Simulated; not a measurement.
# Rb2Te3: one candidate structure, part 4 of 4

Where does Rb2Te3 go from the start given, Ga3Ni2 type (P-3m1, No. 164)?

DFT PBE, scalar-relativistic, plane waves, PAW.

### 5 Full relaxation (candidate A)

input.yaml reads:

```yaml
crystal:
  lattice:
    - [5.1707054684, 0.0, 0.0]
    - [-2.5853527342, 4.4779622911, 0.0]
    - [0.0, 0.0, 10.9929413518]
  atoms:
    - { symbol: Rb, position: [0.3333333333, 0.6666666667, 0.1820340161] }
    - { symbol: Rb, position: [0.6666666667, 0.3333333333, 0.8179659839] }
    - { symbol: Te, position: [0.0, 0.0, 0.0] }
    - { symbol: Te, position: [0.3333333333, 0.6666666667, 0.5304385942] }
    - { symbol: Te, position: [0.6666666667, 0.3333333333, 0.4695614058] }
basis:
  ecutwfc: 420
kpoints:
  mp_grid: { grid: [12, 12, 4] }
hamiltonian:
  xc: pbe
scf:
  occupations: { method: gaussian, width: 0.1 }
output:
  forces: true
  stress: true
  eigenvalues: true
  write_density: true
  write_potential: true
  elf: true
  volumetric_format: npy
relax:
  adjacent_minimum: "off"
  f_tol: 0.01
  max_steps: 80
  cell: { stress_tol: 0.05 }
```

The run is started by

```console
$ dft run input.yaml --threads 1 --pin off --max-ram 2560MiB --backend cpu --events-out ev --progress --plain --runs-dir out
```

The program printed:

```text
Warning: RAYON_NUM_THREADS=1 ignored (pool sized by the plan → 1); use --threads N
Engine: dft, x86_64-unknown-linux-gnu
Pseudopotentials: kind: paw
Pseudopotential: Rb, paw, valence charge 9, recommended cutoff 420 eV (normal), Rb.paw
Pseudopotential: Te, paw, valence charge 16, recommended cutoff 420 eV (normal), Te.paw
Functional definition: PBE
  parameter kappa = 0.804
  parameter beta = 0.06672455060314922
  exchange = pbe_x(kappa = kappa, mu = beta*pi^2/3)
  correlation = pbe_c(beta = beta)
Crystal: 5 atoms, lattice volume = 254.533 Å³
Basis set: ecut = 420 eV, 4951 PW (Γ), exchange–correlation on 72×72×150 points (8 copies of the dense FFT grid, shifted against one another)
Bands: 40, of which v1, the nominal top of the filled ones, is band 33 counted from 1 (32 counted from 0)
Symmetry: 12 space group operations
Space group: P-3m1 (ITA 164), of the structure as read, at distance tolerance 6.3e-5 Å
k-points: 69 of 576
Non-local potential: Rb, projectors of the file, l = 0: 3, l = 1: 2, l = 2: 2
Non-local potential: Te, projectors of the file, l = 0: 2, l = 1: 2, l = 2: 2, l = 3: 2
PAW form: soft (Blöchl's): semilocal exchange-correlation on the pseudo side does not see the compensation charge
PAW one-centre angular grid: Rb, 110 points (default); XC on 64 Gauss nodes
PAW one-centre angular grid: Te, 590 points (default); XC on 64 Gauss nodes
Initial density: superposition of atomic densities (neutral atoms: chi_scale 0, normalization atom), corrected by the library's trained network
Initial wavefunctions: pseudopotential atomic-orbital guess
Functional: x = pbe(κ = 0.804, μ = 0.2195149727645171), c = pbe(β = 0.06672455060314922)
SCF iter   1: F=—  HF=-27477.016670 eV  |F-HF|=—  |Δ(HF+E_count)|=         —  Δρ=5.97e-3  dr2=1.25e0  ethr=1.77e-3  ⟨swp⟩=9.8  Hψ=12829  notcnv=0  defer=26
preconditioner: auto → LDOS  [metal: Δε(μ)=0.026 eV  Ē_g=10.040 eV  σ=0.100 eV  W_gap=0.14  n_scr=36 (ndim 8)  ℏωp=13.2 eV  f_vac=0.192  D(μ)=3.23/eV (n_scr^D=10)  β→1.0]
SCF iter   2: F=—  HF=-27477.018254 eV  |F-HF|=—  |Δ(HF+E_count)|=   1.58e-3  Δρ=8.20e-3  dr2=2.34e0  ethr=1.77e-3  ⟨swp⟩=2.9  Hψ=3691  notcnv=0  defer=96
SCF iter   3: F=—  HF=-27476.954400 eV  |F-HF|=—  |Δ(HF+E_count)|=   6.39e-2  Δρ=4.31e-4  dr2=1.44e-3  ethr=1.77e-3  ⟨swp⟩=1.0  Hψ=2664  notcnv=0  defer=96
SCF iter   4: F=—  HF=-27476.954698 eV  |F-HF|=—  |Δ(HF+E_count)|=   2.98e-4  Δρ=5.57e-4  dr2=9.42e-3  ethr=2.18e-6  ⟨swp⟩=2.0  Hψ=4618  notcnv=0  defer=90
SCF iter   5: F=—  HF=-27476.954463 eV  |F-HF|=—  |Δ(HF+E_count)|=   2.35e-4  Δρ=2.05e-4  dr2=1.33e-3  ethr=2.18e-6  ⟨swp⟩=1.0  Hψ=2666  notcnv=0  defer=90
SCF iter   6: F=—  HF=-27476.954449 eV  |F-HF|=—  |Δ(HF+E_count)|=   1.38e-5  Δρ=8.18e-5  dr2=2.20e-4  ethr=2.01e-6  ⟨swp⟩=1.0  Hψ=2666  notcnv=0  defer=90
SCF iter   7: F=—  HF=-27476.954438 eV  |F-HF|=—  |Δ(HF+E_count)|=   1.11e-5  Δρ=1.37e-5  dr2=5.90e-6  ethr=3.33e-7  ⟨swp⟩=1.0  Hψ=2666  notcnv=0  defer=90
SCF iter   8: F=—  HF=-27476.954296 eV  |F-HF|=—  |Δ(HF+E_count)|=   1.42e-4  Δρ=1.61e-5  dr2=8.10e-6  ethr=8.93e-9  ⟨swp⟩=2.0  Hψ=2893  notcnv=0  defer=90
SCF iter   9: F=—  HF=-27476.954296 eV  |F-HF|=—  |Δ(HF+E_count)|=   2.10e-7  Δρ=5.27e-6  dr2=7.39e-7  ethr=8.93e-9  ⟨swp⟩=1.0  Hψ=2666  notcnv=0  defer=90
SCF iter  10: F=-27476.954296 eV  HF=-27476.954296 eV  |F-HF|=1.31e-8  |Δ(HF+E_count)|=   2.27e-8  Δρ=1.00e-6  dr2=1.47e-8  ethr=1.52e-10  ⟨swp⟩=16.4  Hψ=22127  notcnv=0
SCF 1 converged in 10 iterations: F = -27476.954296 eV  dr2 = 1.47e-8
relax step   1: F+E_penalty+E_count = -27476.95429612 eV  Δ(F+E_penalty+E_count) = +0.000e0 eV  max|allowed force component| = 4.869e-2 eV/Å  Δτ_max = 0.0000 Å  P = -0.052 GPa  Ω = 254.533 Å³  (10 SCF iters, dr2 threshold 1.00e-7 eV, accepted)
Crystal: 5 atoms, lattice volume = 253.683 Å³
Initial density: handed on by an earlier stage of this run
Initial wavefunctions: those handed on with the density
iter 1 solved again at ethr=1.80e-5 eV; its pass at ethr=3.10e-3 eV (dr2=1.19e-2 eV) is discarded
SCF iter   1: F=—  HF=-27476.957856 eV  |F-HF|=—  |Δ(HF+E_count)|=         —  Δρ=6.78e-4  dr2=1.17e-2  ethr=1.80e-5  ⟨swp⟩=2.5  Hψ=13398  notcnv=0
preconditioner: auto → LDOS  [metal: Δε(μ)=0.004 eV  Ē_g=10.015 eV  σ=0.100 eV  W_gap=0.03  n_scr=36 (ndim 8)  ℏωp=13.2 eV  f_vac=0.194  D(μ)=7.62/eV (n_scr^D=50)  β→1.0]
SCF iter   2: F=—  HF=-27476.957373 eV  |F-HF|=—  |Δ(HF+E_count)|=   4.83e-4  Δρ=3.79e-4  dr2=3.70e-4  ethr=1.77e-5  ⟨swp⟩=1.7  Hψ=4076  notcnv=0
SCF iter   3: F=—  HF=-27476.957274 eV  |F-HF|=—  |Δ(HF+E_count)|=   9.93e-5  Δρ=1.75e-4  dr2=8.99e-5  ethr=5.60e-7  ⟨swp⟩=2.0  Hψ=4972  notcnv=0
SCF iter   4: F=—  HF=-27476.957089 eV  |F-HF|=—  |Δ(HF+E_count)|=   1.85e-4  Δρ=3.24e-5  dr2=3.66e-6  ethr=1.36e-7  ⟨swp⟩=2.0  Hψ=4892  notcnv=0
SCF iter   5: F=-27476.957089 eV  HF=-27476.957089 eV  |F-HF|=1.09e-8  |Δ(HF+E_count)|=   4.16e-7  Δρ=4.81e-6  dr2=9.83e-8  ethr=2.24e-10  ⟨swp⟩=11.8  Hψ=24541  notcnv=0
SCF 2 converged in 5 iterations: F = -27476.957089 eV  dr2 = 9.83e-8
relax step   2: F+E_penalty+E_count = -27476.95708862 eV  Δ(F+E_penalty+E_count) = -2.793e-3 eV  max|allowed force component| = 2.197e-2 eV/Å  Δτ_max = 0.0112 Å  P = -0.026 GPa  Ω = 253.683 Å³  energy of the carried Pulay correction = +4.744e-5 eV  (5 SCF iters, dr2 threshold 1.48e-7 eV, accepted)
Crystal: 5 atoms, lattice volume = 252.599 Å³
Basis set: ecut = 420 eV, 4987 PW (Γ), exchange–correlation on 72×72×150 points (8 copies of the dense FFT grid, shifted against one another)
iter 1 solved again at ethr=6.31e-5 eV; its pass at ethr=3.10e-3 eV (dr2=4.16e-2 eV) is discarded
SCF iter   1: F=—  HF=-27476.960201 eV  |F-HF|=—  |Δ(HF+E_count)|=         —  Δρ=1.06e-3  dr2=4.14e-2  ethr=6.31e-5  ⟨swp⟩=1.3  Hψ=12738  notcnv=0
preconditioner: auto → LDOS  [metal: Δε(μ)=0.013 eV  Ē_g=10.027 eV  σ=0.100 eV  W_gap=0.08  n_scr=36 (ndim 8)  ℏωp=13.2 eV  f_vac=0.193  D(μ)=6.93/eV (n_scr^D=48)  β→1.0]
SCF iter   2: F=—  HF=-27476.958609 eV  |F-HF|=—  |Δ(HF+E_count)|=   1.59e-3  Δρ=2.35e-4  dr2=3.03e-4  ethr=6.28e-5  ⟨swp⟩=1.0  Hψ=2760  notcnv=0
SCF iter   3: F=—  HF=-27476.958565 eV  |F-HF|=—  |Δ(HF+E_count)|=   4.44e-5  Δρ=1.76e-4  dr2=1.36e-4  ethr=4.60e-7  ⟨swp⟩=2.0  Hψ=5057  notcnv=0
SCF iter   4: F=—  HF=-27476.958532 eV  |F-HF|=—  |Δ(HF+E_count)|=   3.24e-5  Δρ=4.40e-5  dr2=1.37e-5  ethr=2.06e-7  ⟨swp⟩=2.1  Hψ=4351  notcnv=0
SCF iter   5: F=—  HF=-27476.958372 eV  |F-HF|=—  |Δ(HF+E_count)|=   1.61e-4  Δρ=1.36e-5  dr2=5.62e-7  ethr=2.08e-8  ⟨swp⟩=2.0  Hψ=3419  notcnv=0
SCF iter   6: F=—  HF=-27476.958372 eV  |F-HF|=—  |Δ(HF+E_count)|=   2.77e-8  Δρ=3.90e-6  dr2=5.11e-8  ethr=5.84e-11  ⟨swp⟩=14.0  Hψ=23534  notcnv=0
SCF iter   7: F=-27476.958372 eV  HF=-27476.958372 eV  |F-HF|=8.29e-10  |Δ(HF+E_count)|=   1.00e-8  Δρ=1.29e-6  dr2=6.63e-9  ethr=5.84e-11  ⟨swp⟩=9.0  Hψ=17318  notcnv=0
SCF 3 converged in 7 iterations: F = -27476.958372 eV  dr2 = 6.63e-9
relax step   3: F+E_penalty+E_count = -27476.95837152 eV  Δ(F+E_penalty+E_count) = -1.283e-3 eV  max|allowed force component| = 1.937e-2 eV/Å  Δτ_max = 0.0058 Å  P = +0.101 GPa  Ω = 252.599 Å³  energy of the carried Pulay correction = +1.082e-4 eV  (7 SCF iters, dr2 threshold 3.85e-8 eV, accepted)
Crystal: 5 atoms, lattice volume = 253.786 Å³
Basis set: ecut = 420 eV, 5011 PW (Γ), exchange–correlation on 72×72×150 points (8 copies of the dense FFT grid, shifted against one another)
iter 1 solved again at ethr=1.63e-5 eV; its pass at ethr=3.10e-3 eV (dr2=1.08e-2 eV) is discarded
SCF iter   1: F=—  HF=-27476.959394 eV  |F-HF|=—  |Δ(HF+E_count)|=         —  Δρ=5.54e-4  dr2=1.08e-2  ethr=1.63e-5  ⟨swp⟩=1.5  Hψ=10621  notcnv=0
preconditioner: auto → LDOS  [metal: Δε(μ)=0.016 eV  Ē_g=10.013 eV  σ=0.100 eV  W_gap=0.09  n_scr=36 (ndim 8)  ℏωp=13.2 eV  f_vac=0.195  D(μ)=8.01/eV (n_scr^D=50)  β→1.0]
SCF iter   2: F=—  HF=-27476.958990 eV  |F-HF|=—  |Δ(HF+E_count)|=   4.04e-4  Δρ=9.85e-5  dr2=1.19e-4  ethr=1.63e-5  ⟨swp⟩=1.0  Hψ=2760  notcnv=0
SCF iter   3: F=—  HF=-27476.958994 eV  |F-HF|=—  |Δ(HF+E_count)|=   3.79e-6  Δρ=7.47e-5  dr2=1.64e-5  ethr=1.80e-7  ⟨swp⟩=2.0  Hψ=4892  notcnv=0
SCF iter   4: F=—  HF=-27476.958821 eV  |F-HF|=—  |Δ(HF+E_count)|=   1.73e-4  Δρ=1.08e-5  dr2=6.81e-7  ethr=2.48e-8  ⟨swp⟩=2.0  Hψ=4925  notcnv=0
SCF iter   5: F=—  HF=-27476.958821 eV  |F-HF|=—  |Δ(HF+E_count)|=   7.74e-8  Δρ=5.64e-6  dr2=1.25e-7  ethr=1.03e-9  ⟨swp⟩=3.0  Hψ=5301  notcnv=0
SCF iter   6: F=—  HF=-27476.958821 eV  |F-HF|=—  |Δ(HF+E_count)|=   1.06e-8  Δρ=2.25e-6  dr2=3.77e-8  ethr=4.03e-11  ⟨swp⟩=12.0  Hψ=20785  notcnv=0
SCF iter   7: F=-27476.958821 eV  HF=-27476.958821 eV  |F-HF|=1.10e-9  |Δ(HF+E_count)|=   2.18e-9  Δρ=7.17e-7  dr2=2.04e-9  ethr=4.03e-11  ⟨swp⟩=9.0  Hψ=16865  notcnv=0
SCF 4 converged in 7 iterations: F = -27476.958821 eV  dr2 = 2.04e-9
relax step   4: F+E_penalty+E_count = -27476.95882106 eV  Δ(F+E_penalty+E_count) = -4.495e-4 eV  max|allowed force component| = 9.170e-3 eV/Å  Δτ_max = 0.0037 Å  P = +0.027 GPa  Ω = 253.786 Å³  energy of the carried Pulay correction = +4.172e-5 eV  (7 SCF iters, dr2 threshold 2.66e-8 eV, accepted)
Initial wavefunctions: pseudopotential atomic-orbital guess (no wavefunctions were taken with the density)
iter 1 solved again at ethr=7.39e-7 eV; its pass at ethr=3.10e-3 eV (dr2=4.88e-4 eV) is discarded
SCF iter   1: F=—  HF=-27476.957507 eV  |F-HF|=—  |Δ(HF+E_count)|=         —  Δρ=7.30e-5  dr2=7.36e-7  ethr=7.39e-7  ⟨swp⟩=3.0  Hψ=19537  notcnv=0
eigensolver tolerance schedule: the retry pair's looser diagonalisation over-reported the residual by 661.78 of it (diagonalisation noise at 0.19 of the residual, at the tolerance the schedule requests for it); recorded, not acted on — ethr = c·dr2/N_el stays at c = 1.0e-1
preconditioner: auto → LDOS  [metal: Δε(μ)=0.015 eV  Ē_g=10.016 eV  σ=0.100 eV  W_gap=0.08  n_scr=36 (ndim 8)  ℏωp=13.2 eV  f_vac=0.195  D(μ)=7.64/eV (n_scr^D=50)  β→1.0]
SCF iter   2: F=—  HF=-27476.958766 eV  |F-HF|=—  |Δ(HF+E_count)|=   1.26e-3  Δρ=5.66e-6  dr2=2.36e-7  ethr=1.11e-9  ⟨swp⟩=3.0  Hψ=6337  notcnv=0
SCF iter   3: F=—  HF=-27476.958766 eV  |F-HF|=—  |Δ(HF+E_count)|=   3.16e-7  Δρ=2.12e-6  dr2=2.41e-8  ethr=3.58e-10  ⟨swp⟩=2.0  Hψ=3188  notcnv=0
SCF iter   4: F=—  HF=-27476.958766 eV  |F-HF|=—  |Δ(HF+E_count)|=   6.03e-7  Δρ=7.26e-7  dr2=6.74e-9  ethr=3.66e-11  ⟨swp⟩=2.0  Hψ=3902  notcnv=0
SCF iter   5: F=—  HF=-27476.958766 eV  |F-HF|=—  |Δ(HF+E_count)|=   1.65e-9  Δρ=3.03e-7  dr2=5.39e-10  ethr=1.02e-11  ⟨swp⟩=2.7  Hψ=5030  notcnv=0
SCF iter   6: F=—  HF=-27476.958766 eV  |F-HF|=—  |Δ(HF+E_count)|=  7.17e-10  Δρ=1.69e-7  dr2=1.17e-10  ethr=1.00e-12  ⟨swp⟩=2.0  Hψ=5008  notcnv=0
SCF iter   7: F=-27476.958766 eV  HF=-27476.958766 eV  |F-HF|=5.82e-11  |Δ(HF+E_count)|=  1.60e-10  Δρ=5.31e-8  dr2=1.96e-11  ethr=1.00e-12  ⟨swp⟩=9.1  Hψ=14579  notcnv=0
SCF 5 converged in 7 iterations: F = -27476.958766 eV  dr2 = 1.96e-11
relax step   5: F+E_penalty+E_count = -27476.95876627 eV  Δ(F+E_penalty+E_count) = +5.478e-5 eV  max|allowed force component| = 9.156e-3 eV/Å  Δτ_max = 0.0000 Å  P = +0.027 GPa  Ω = 253.786 Å³  stress off target by 3.58e-2 GPa  SCF on the basis re-selected at this cell (its energy is not comparable with the rows above)  (7 SCF iters)
basis re-selected at this cell: Δ(F+E_penalty+E_count) = +5.478e-5 eV, ΔP = +0.000 GPa vs the last step (what re-selecting the basis moved, of the pressure what is left beyond the Pulay correction that the steps carried, after the strain that the cell walked since its last selection, with what the two solves' SCF thresholds leave and, on support functions, any second-order correction that the steps lacked; it is no measure of the basis error at this ecutwfc). This SCF's stress stands 3.58e-2 GPa from its target on what of the cell is left free (relax.cell.stress_tol is 5.00e-2 GPa) and its largest allowed force component is 9.16e-3 eV/Å (relax.f_tol is 1.00e-2 eV/Å): within both
SCF converged after 7 iterations
Free energy (F): -27476.958766 eV
Harris-Foulkes:  -27476.958766 eV  (|F-HF|=5.82e-11)
Internal energy: -27476.920543 eV  (E = F + TS)
E sigma→0 (E₀):  -27476.939654 eV
Entropy (-TS):   -0.038224 eV (-7.645 meV/atom)
Fermi energy:    3.723021 eV
--- Per-component energies (eV) ---
  E_band       = -1168.479701
  E_kinetic    = 924.970140
  E_local      = -6889.832397  (includes V_loc(G=0)·N_el)
  E_nonlocal   = -584.397553
  E_hartree    = 3589.438921
  E_xc         = -632.756353
  E_vxc        = -584.237921  (∫ρ·V_xc dr)
  E_paw        = -19222.878192  (= ΣΔE_a)
  E_vpaw       = -1213.859210  (= ΣTr[D̂ρ^β])
  E_aug_tail   = -0.000584  (compensation charges beyond the density's cutoff)
  E_ewald      = -4661.464525
  E_smearing   = -0.038224  (= −TS)
  E_closure    = 0.000000  (closes the sum)
  Σ components = -27476.958766   (vs F -27476.958766, Δ=0.00e0)
--- Forces (eV/Å), atoms counted from 1 ---
  atom   1  Rb     0.00000000     0.00000000    -0.00269647
  atom   2  Rb    -0.00000000    -0.00000000     0.00269647
  atom   3  Te     0.00000000     0.00000000     0.00000000
  atom   4  Te    -0.00000000    -0.00000000    -0.00915586
  atom   5  Te     0.00000000     0.00000000     0.00915586
  max |Σ_I F_I| component: 9.25e-18 eV/Å
--- Stress (GPa, compression-positive) ---
        0.023041       0.000000       0.000000
        0.000000       0.023041      -0.000000
       -0.000000      -0.000000       0.035773
  P = ⅓ Tr σ = 0.0273 GPa (0.273 kbar)
--- Band table (eV; the first three rows and the last of 69) ---
  k-point 0: bands = ["-33.6889", "-33.6889", "-33.6576", "-33.6576", "-33.4905", "-33.4905", "-33.4857", "-33.4857", "-33.4419", "-33.4176", "-31.0402", "-31.0402", "-30.9979", "-30.9979", "-30.9797", "-22.8022", "-22.7995", "-9.0125", "-7.0434", "-6.9091", "-6.8949", "-6.8949", "-6.8910", "-6.8910", "-5.4118", "-5.0393", "-0.0072", "-0.0072", "0.6673", "3.0133", "3.0347", "3.4709", "3.4709", "3.7994", "3.7994", "6.1130", "8.1970", "8.3199", "8.9909", "8.9909"]
  k-point 1: bands = ["-33.6889", "-33.6889", "-33.6576", "-33.6576", "-33.4905", "-33.4905", "-33.4857", "-33.4857", "-33.4419", "-33.4176", "-31.0402", "-31.0402", "-30.9979", "-30.9979", "-30.9797", "-22.8022", "-22.7995", "-9.0123", "-7.0601", "-6.8948", "-6.8948", "-6.8911", "-6.8911", "-6.8908", "-5.4120", "-5.0415", "-0.0073", "-0.0073", "0.6773", "2.8129", "3.2204", "3.4736", "3.4736", "3.7967", "3.7967", "6.3096", "7.6971", "8.3459", "9.0384", "9.0384"]
  k-point 2: bands = ["-33.6889", "-33.6889", "-33.6576", "-33.6576", "-33.4905", "-33.4905", "-33.4857", "-33.4857", "-33.4419", "-33.4176", "-31.0402", "-31.0402", "-30.9979", "-30.9979", "-30.9797", "-22.8022", "-22.7995", "-9.0121", "-7.0737", "-6.8947", "-6.8947", "-6.8912", "-6.8912", "-6.8755", "-5.4122", "-5.0437", "-0.0073", "-0.0073", "0.6876", "2.7217", "3.2964", "3.4763", "3.4763", "3.7941", "3.7941", "6.7116", "7.0897", "8.4072", "8.9438", "8.9438"]
  k-point 68: bands = ["-33.7079", "-33.6729", "-33.6729", "-33.6367", "-33.4929", "-33.4929", "-33.4919", "-33.4860", "-33.4252", "-33.4252", "-31.0401", "-31.0401", "-30.9979", "-30.9979", "-30.9797", "-22.7981", "-22.7981", "-7.6305", "-7.6305", "-7.0653", "-6.9403", "-6.9348", "-6.9348", "-6.8943", "-6.8943", "-4.9255", "-1.1289", "1.0861", "1.0861", "3.1451", "3.1451", "3.3892", "3.3892", "3.4445", "5.3297", "7.6117", "7.9469", "7.9469", "8.0573", "9.1218"]
--- Relaxed structure (4 steps of the walk, 4 accepted, 1 SCFs on fresh bases) ---
  F+E_penalty+E_count = -27476.95876627 eV   max|allowed force component| = 9.156e-3 eV/Å   (the final SCF, on the basis selected at the relaxed cell)
  cell:  # Å, volume = 253.7855 Å³
    - [5.134066286300883, 7.542525878304536e-33, 2.8232727818370946e-18]
    - [-2.5670331431504416, 4.446231828649796, -1.4116363909185446e-18]
    - [6.0022896876674376e-18, -3.5634314260749946e-33, 11.117657046301893]
  atoms:
    - { symbol: Rb, position: [0.3333333333333333, 0.6666666666666666, 0.18107439083972995] }
    - { symbol: Rb, position: [0.6666666666666666, 0.3333333333333333, 0.8189256091602704] }
    - { symbol: Te, position: [-2.527528452899405e-35, 3.0151150240292935e-35, -3.1560679175146535e-20] }
    - { symbol: Te, position: [0.3333333333333333, 0.6666666666666666, 0.531491149887826] }
    - { symbol: Te, position: [0.6666666666666666, 0.3333333333333333, 0.46850885011217414] }
```

It took 1.8 min on 1 thread of Intel Xeon 6975P-C (Granite Rapids), shared host; peak memory 0.83 GiB.

The steps of the relaxation:

| step | E - E(step 1) (eV/cell) | largest force component (eV/Å) | pressure (GPa) | volume (Å³) |
| --- | --- | --- | --- | --- |
| 1 | 0.0000 | 0.0487 | -0.05 | 254.53 |
| 2 | -0.0028 | 0.0220 | -0.03 | 253.68 |
| 3 | -0.0041 | 0.0194 | 0.10 | 252.60 |
| 4 | -0.0045 | 0.0092 | 0.03 | 253.79 |
| 5 | -0.0045 | 0.0092 | 0.03 | 253.79 |

Step 1 is the start. Step 5 repeats the geometry before it on a plane-wave basis chosen anew for that cell, so its energy need not be comparable with the rows above.

|  | before | after | change |
| --- | --- | --- | --- |
| a (Å) | 5.171 | 5.134 | -0.7 % |
| b (Å) | 5.171 | 5.134 | -0.7 % |
| c (Å) | 10.993 | 11.118 | +1.1 % |
| volume (Å³/atom) | 50.91 | 50.76 | -0.3 % |
| shortest distance (Å) | 3.059 | 3.046 | -0.4 % |
| space group (0.01 Å) | P-3m1 | P-3m1 | same |

The run keeps the 12 symmetry operations of the start, so it could not have lowered the symmetry.

Density in a lattice plane of the grid's cell (edges 5.13 and 11.12 Å, at 0.333 of the third edge), which holds Rb and Te.

Values in e/Å³, 12 rows by 6 columns:
```
 0.06  0.08  0.06  0.11  0.42  0.12
 0.03  0.02  0.03  0.97  1.45  0.99
 0.01  0.01  0.02  0.32  1.35  0.33
 0.02  0.02  0.02  0.03  0.05  0.03
 0.07  0.10  0.07  0.15  0.30  0.15
 0.13  0.12  0.13  0.70 10.22  0.78
 0.07  0.04  0.07  0.52  4.41  0.54
 0.02  0.01  0.02  0.08  0.16  0.08
 0.01  0.03  0.02  0.01  0.01  0.01
 0.03  0.08  0.03  0.01  0.00  0.01
 0.06  0.10  0.06  0.02  0.01  0.02
 0.09  0.17  0.09  0.03  0.01  0.03
```
Columns run along the first of these edges and rows up along the second, over one cell in 6 and 12 even steps from the bottom left corner. Atoms in the plane (fractional): Rb at (0.67, 0.82), Te at (0.67, 0.47).

ELF in the same plane.

Ten even steps from '0' (0.01) to '9' (0.88):
```
578751012101
157510599950
013103985893
000006971795
000003899983
000000134310
134310001000
245422588852
345434766674
345435520255
334335510155
211126765676
100015899985
000001488840
000000001000
011100000000
000000000000
111111000001
566654100014
788874000014
```
Columns run along the first of these edges and rows up along the second, over one cell in 12 and 20 even steps from the bottom left corner. Atoms in the plane (fractional): Rb at (0.67, 0.82), Te at (0.67, 0.47).

Both are smooth fields of the valence electrons: close to the nuclei they are not physical.

Outside the cores ELF peaks at 0.87 beside Te, off the lines to its neighbours, 1.5 Å from Te.

### 6 Results

This closing draws on all 4 parts.

Formation energies count from the elements, computed with the same settings in runs not shown here.

Rows marked E are candidates relaxed earlier by the same steps.

| candidate | start | space group at the end | atoms | volume (Å³/atom) | energy above the lowest (meV/atom) | gap on the mesh (eV) | formation energy (eV/atom) |
| --- | --- | --- | --- | --- | --- | --- | --- |
| A | Ga3Ni2 type (P-3m1, No. 164) | P-3m1 | 5 | 50.76 | 0.0 | 0.00 | -0.473 |
| E1 | A-type sesquioxide type (P-3m1, No. 164) | P-3m1 | 5 | 51.03 | 0.0 | 0.00 | -0.473 |

**Reading.** A and E1 end within 0.1 meV/atom of each other in the same space group, most likely the same structure. The ranking holds among these candidates alone. With -0.47 eV/atom the lowest lies under the elements, which doesn't yet make it stable against other compounds of them. Spin-orbit coupling is left out for Te.
